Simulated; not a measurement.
# C2H2O (ethenone): HF/STO-3G

Aim: the electronic atomisation energy of C2H2O (ethenone) at HF/STO-3G, from 4 runs. 

The calculation is run with an electronic-structure code.

58 further runs of the same task are left out: 58 set aside as unsound or not needed.

## 1. The system as given

C2H2O has 5 atoms, charge 0, and is taken as a singlet. As SMILES, `C=C=O`. The coordinates come from a PBE0-D4/def2-TZVP relaxation.

Bond lengths: C1–C2 1.307 Å, C2–O3 1.156 Å, C1–H4 1.080 Å, C1–H5 1.080 Å. Angles: C1–C2–O3 180.0°, C2–C1–H4 119.5°, C2–C1–H5 119.5°, H4–C1–H5 121.1°.

## 2. A single-point energy at HF/STO-3G

input.yaml

```yaml
crystal:
  periodic: [false, false, false]
  atoms:
    - {symbol: C, position_ang: [-0.361800, 0.279000, -0.270700]}
    - {symbol: C, position_ang: [0.535300, -0.429800, 0.362500]}
    - {symbol: O, position_ang: [1.329000, -1.057000, 0.922700]}
    - {symbol: H, position_ang: [-1.204100, -0.217300, -0.729100]}
    - {symbol: H, position_ang: [-0.248500, 1.351400, -0.326800]}
basis:
  gaussian:
    orbitals: STO-3G
hamiltonian:
  xc: hf
accuracy: high
output: {orbitals: {seedname: orbitals}}
```

Started as:

```bash
dft run input.yaml --threads 1 --pin off --max-ram 3480MiB --events-out events.jsonl --progress --plain --runs-dir runs
```

The log of the run:

```text
Warning: RAYON_NUM_THREADS=1 ignored (pool sized by the plan → 1); use --threads N
Functional definition: HF
  name "HF"
  exchange = exact_x
  correlation = 0
297 factors; integrals over basis functions are off by at most 3.2e-8 eV
mean field evaluation 1: about -4072.1128 eV, gradient 2.7e1 eV
mean field evaluation 2: about -4072.1620 eV, gradient 2.7e1 eV
mean field evaluation 4: about -4074.1673 eV, gradient 2.5e0 eV
mean field evaluation 8: about -4074.2079 eV, gradient 4.3e-5 eV
mean field -4074.20601952 eV, -149.7243096212 hartree, gradient 7.1e-8 eV, S^2 0.000000; 0 other end points of the search recorded, 0 dependent functions left out
reference -4074.20601952 eV, -149.7243096212 hartree; 11, 11 occupied and 6, 6 virtual orbitals, 297 factors
Total energy: -4074.20601952 eV, -149.7243096212 hartree
```

It took 0.08 s on 1 thread of Arm Neoverse V2, shared host.

## 3. The C atom

job.yaml

```yaml
crystal:
  periodic: [false, false, false]
  atoms:
    - symbol: C
      position_ang: [0.000000, 0.000000, 0.000000]
basis:
  gaussian:
    orbitals: STO-3G
magnetization:
  spin_polarized: true
  initial_magnetization: 2
hamiltonian:
  xc: hf
accuracy: high
```

Run the same way, it converges to -37.19839 Eh (log not shown).

## 4. The H atom

molecule.yaml

```yaml
crystal:
  periodic: [false, false, false]
  atoms:
    - {symbol: H, position_ang: [0.000000, 0.000000, 0.000000]}
basis:
  gaussian:
    orbitals: STO-3G
magnetization:
  spin_polarized: true
  initial_magnetization: 1
hamiltonian:
  xc: hf
accuracy: high
```

Run the same way, it converges to -0.46658 Eh (log not shown).

## 5. The O atom, same level

in.yaml

```yaml
basis:
  gaussian:
    orbitals: STO-3G
crystal:
  periodic: [false, false, false]
  atoms:
    - {symbol: O, position_ang: [0.000000, 0.000000, 0.000000]}
magnetization:
  spin_polarized: true
  initial_magnetization: 2
hamiltonian:
  xc: hf
accuracy: high
```

Run the same way, it converges to -73.80415 Eh (log not shown).

## 6. What came out

Level: HF/STO-3G.

| quantity | value |
| --- | --- |
| molecule: total energy | -149.72431 Eh |
| molecule: HOMO energy | -7.42 eV |
| molecule: LUMO energy | 7.30 eV |
| molecule: HOMO–LUMO gap | 14.72 eV |
| C atom: total energy | -37.19839 Eh |
| C atom: ⟨S²⟩ | 2.000 |
| H atom: total energy | -0.46658 Eh |
| H atom: ⟨S²⟩ | 0.750 |
| O atom: total energy | -73.80415 Eh |
| O atom: ⟨S²⟩ | 2.000 |
| electronic atomisation energy | 16.060 eV |

In words: Taking the molecule apart into free atoms costs 16.06 eV (1550 kJ/mol), before zero-point energy and without spin-orbit coupling. Hartree–Fock lacks the correlation of the bonding pairs, which as a rule makes this value much too low; in minimal bases other errors can mask that. In a minimal basis such a difference can be off by several eV, whatever the method.
